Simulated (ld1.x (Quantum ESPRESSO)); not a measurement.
**Zn: generating and testing a TM potential**

Do these settings give a usable potential? It is generated, then checked for transferability, scattering, ghosts and hardness.

The numbers are computed with ld1.x (Quantum ESPRESSO) 7.5 (PBE, scalar-relativistic, spin-unpolarised reference atom).

**1. The design**

The settings as typed:

| Quantity | Value |
| --- | --- |
| element | zinc (Zn, Z = 30) |
| type | norm-conserving Troullier–Martins (Kleinman–Bylander form) |
| frozen core | [Ne] |
| valence charge | 20 |
| reference configuration | 3s2 3p6 3d10 4s2 4p0 |
| partial waves | 3s (bound): rc 1.15 bohr; 3d (bound): rc 1.00 bohr; 3p (bound): rc 1.05 bohr |
| occupied shells without a wave | 4s |
| local potential | the p channel |
| core correction | a·sin(br)/r model core inside 0.85 bohr |

The outer shells as boxes (Hund's rule for the drawing; the calculation is spin-unpolarised):

```
[Ne] core
3s [↑↓]
3p [↑↓][↑↓][↑↓]
3d [↑↓][↑↓][↑↓][↑↓][↑↓]
4s [↑↓]
4p [  ][  ][  ]
```

**2. Generating the potential**

Contents of Zn.in:

```
 &input
   title='Zn', zed=30., rel=1, dft='PBE', iswitch=3,
   config='[Ar] 3d10 4s2 4p0',
   nld=3, rlderiv=1.25, eminld=-11.0, emaxld=5.0, deld=0.04
 /
 &inputp
   pseudotype=2, tm=.true., lloc=1,
   nlcc=.true., rcore=0.85,
   file_pseudopw='Zn.UPF', file_wfcaegen='ae.wfc', file_wfcncgen='nc.wfc', file_beta='beta', file_chi='chi'
 /
3
3S  1  0   2.00   0.00  1.15  1.15  0.0
3D  3  2  10.00   0.00  1.00  1.00  0.0
3P  2  1   6.00   0.00  1.05  1.05  0.0
 &test
   configts(1)='3s2 3p6 3d10 4s2 4p0'
 /
```

The run is started by

```sh
ld1.x < Zn.in > Zn.out
```

What the program wrote to Zn.out (without the banner and most projector matrices):

```text
     Program LD1 v.7.5
     --------------------------- All-electron run ----------------------------

     Zn
     scalar relativistic calculation

     atomic number is 30.00
     dft =PBE   lsd =0 sic =0 latt =0  beta=0.20 tr2=1.0E-14
     Exchange-correlation= PBE
                           (   1   4   3   4   0   0   0)
     mesh =1201 r(mesh) =  99.36527 a.u. xmin = -7.00 dx = 0.01250
     1 Ry =  13.60569312 eV, c = 137.03599908

     n l     nl                  e(Ry)          e(Ha)          e(eV)
     1 0     1S 1( 2.00)      -700.1289      -350.0645     -9525.7391
     2 0     2S 1( 2.00)       -85.1358       -42.5679     -1158.3320
     2 1     2P 1( 6.00)       -73.7947       -36.8974     -1004.0284
     3 0     3S 1( 2.00)        -9.4984        -4.7492      -129.2320
     3 1     3P 1( 6.00)        -6.1299        -3.0650       -83.4022
     3 2     3D 1(10.00)        -0.7453        -0.3726       -10.1401
     4 0     4S 1( 2.00)        -0.4394        -0.2197        -5.9784
     4 1     4P 1( 0.00)        -0.0820        -0.0410        -1.1157

     final scf error:  2.0E-15 reached in  27 iterations

     Etot =   -3592.040867 Ry,   -1796.020433 Ha,  -48872.205716 eV

     Ekin =    3649.231452 Ry,    1824.615726 Ha,   49650.323265 eV
     Encl =   -8655.752198 Ry,   -4327.876099 Ha, -117767.508157 eV
     Eh   =    1557.506062 Ry,     778.753031 Ha,   21190.949512 eV
     Exc  =    -143.026182 Ry,     -71.513091 Ha,   -1945.970336 eV

     normalization and overlap integrals

     s(1S/1S) =  1.000000  <r> =   0.0503  <r2> =    0.0034  r(max) =   0.0329
     s(2S/2S) =  1.000000  <r> =   0.2262  <r2> =    0.0604  r(max) =   0.1894
     s(2P/2P) =  1.000000  <r> =   0.1983  <r2> =    0.0482  r(max) =   0.1513
     s(3S/3S) =  1.000000  <r> =   0.6810  <r2> =    0.5360  r(max) =   0.5908
     s(3P/3P) =  1.000000  <r> =   0.7133  <r2> =    0.6015  r(max) =   0.5908
     s(3D/3D) =  1.000000  <r> =   0.9115  <r2> =    1.1324  r(max) =   0.5691
     s(4S/4S) =  1.000000  <r> =   2.6547  <r2> =    8.2934  r(max) =   2.0882
     s(4P/4P) =  1.000000  <r> =   4.3426  <r2> =   23.2889  r(max) =   3.0765

     ------------------------ End of All-electron run ------------------------

     --------------------- Generating NC pseudopotential ---------------------

      Generating local pot.: lloc=1, matching radius rcloc =   1.0500

      Computing core charge for nlcc:
     Message from routine set_rho_core:
     d rho/ d r > 0

      Wfc   3S  rcut= 1.160  Using Troullier-Martins method

      Wfc   3D  rcut= 0.999  Using Troullier-Martins method

     ------------------- End of pseudopotential generation -------------------

     [... the all-electron block is printed once more ...]


     Computing logarithmic derivative in   1.24306
     Computing logarithmic derivative in   1.24306
     Computing the partial wave expansion
     R is outside the sphere for l=    0 j= 0.00
       no projector for channel:   1
     R is outside the sphere for l=    2 j= 0.00

     ---------------------- Testing the pseudopotential ----------------------

     Zn
     scalar relativistic calculation

     atomic number is 30.00   valence charge is 20.00
     dft =PBE   lsd =0 sic =0 latt =0  beta=0.20 tr2=1.0E-14
     mesh =1201 r(mesh) =  99.36527 xmin = -7.00 dx = 0.01250

     n l     nl             e AE (Ry)        e PS (Ry)    De AE-PS (Ry)
     1 0     3S   1( 2.00)       -9.49837       -9.49836       -0.00001
     2 1     3P   1( 6.00)       -6.12995       -6.12997        0.00003
     3 2     3D   1(10.00)       -0.74529       -0.74530        0.00001
     2 0     4S   1( 2.00)       -0.43941       -0.48231        0.04291  !
     3 1     4P   1( 0.00)       -0.08200       -0.08315        0.00115

     eps = 5.3E-15  iter = 18

     Etot =   -3592.040867 Ry,   -1796.020433 Ha,  -48872.205716 eV
     Etotps =  -550.536251 Ry,    -275.268125 Ha,   -7490.427279 eV

     Ekin =     268.559714 Ry,     134.279857 Ha,    3653.941057 eV
     Encl =   -1035.817755 Ry,    -517.908877 Ha,  -14093.018501 eV
     Ehrt =     402.482809 Ry,     201.241404 Ha,    5476.057584 eV
     Ecxc =    -141.363955 Ry,     -70.681978 Ha,   -1923.354597 eV
     (Ecc =     -95.396111 Ry,     -47.698056 Ha,   -1297.930216 eV)
     Epseu=     -44.397063 Ry,     -22.198532 Ha,    -604.052821 eV

     ---------------------- End of pseudopotential test ----------------------
```

Run time: 1.5 s. Hardware: 1 thread, shared host. (Generation and the later configuration tests together.)

Partial waves on a coarse radial grid (AE all-electron, PS pseudo):

```
r (bohr)    3p AE   3p PS   3d AE   3d PS
   0.057  -0.4176  0.0318  0.0331  0.0066
   0.115  -0.6739  0.1259  0.1643  0.0515
   0.172  -0.5209  0.2690  0.3494  0.1568
   0.230  -0.1439  0.4501  0.5440  0.3275
   0.288   0.2808  0.6471  0.7140  0.5392
   0.345   0.6492  0.8360  0.8450  0.7503
   0.402   0.9316  1.0019  0.9387  0.9278
   0.460   1.1251  1.1331  0.9989  1.0502
   0.518   1.2339  1.2184  1.0291  1.1086
   0.575   1.2749  1.2566  1.0359  1.1145
   0.632   1.2671  1.2538  1.0256  1.0864
   0.690   1.2241  1.2168  1.0027  1.0405
   0.747   1.1594  1.1562  0.9718  0.9907
   0.805   1.0801  1.0791  0.9350  0.9419
   0.862   0.9956  0.9954  0.8957  0.8973
   0.920   0.9079  0.9078  0.8541  0.8542
   0.977   0.8231  0.8231  0.8128  0.8128
   1.035   0.7404  0.7404  0.7713  0.7713
   1.092   0.6640  0.6640  0.7313  0.7313
   1.150   0.5920  0.5920  0.6920  0.6920
   1.208   0.5260  0.5260  0.6542  0.6542
   1.265   0.4670  0.4670  0.6188  0.6188
   1.322   0.4137  0.4137  0.5850  0.5850
   1.380   0.3649  0.3649  0.5524  0.5524
   1.438   0.3213  0.3213  0.5215  0.5215
   1.495   0.2832  0.2832  0.4929  0.4929
```

[end of part 1 of 2]
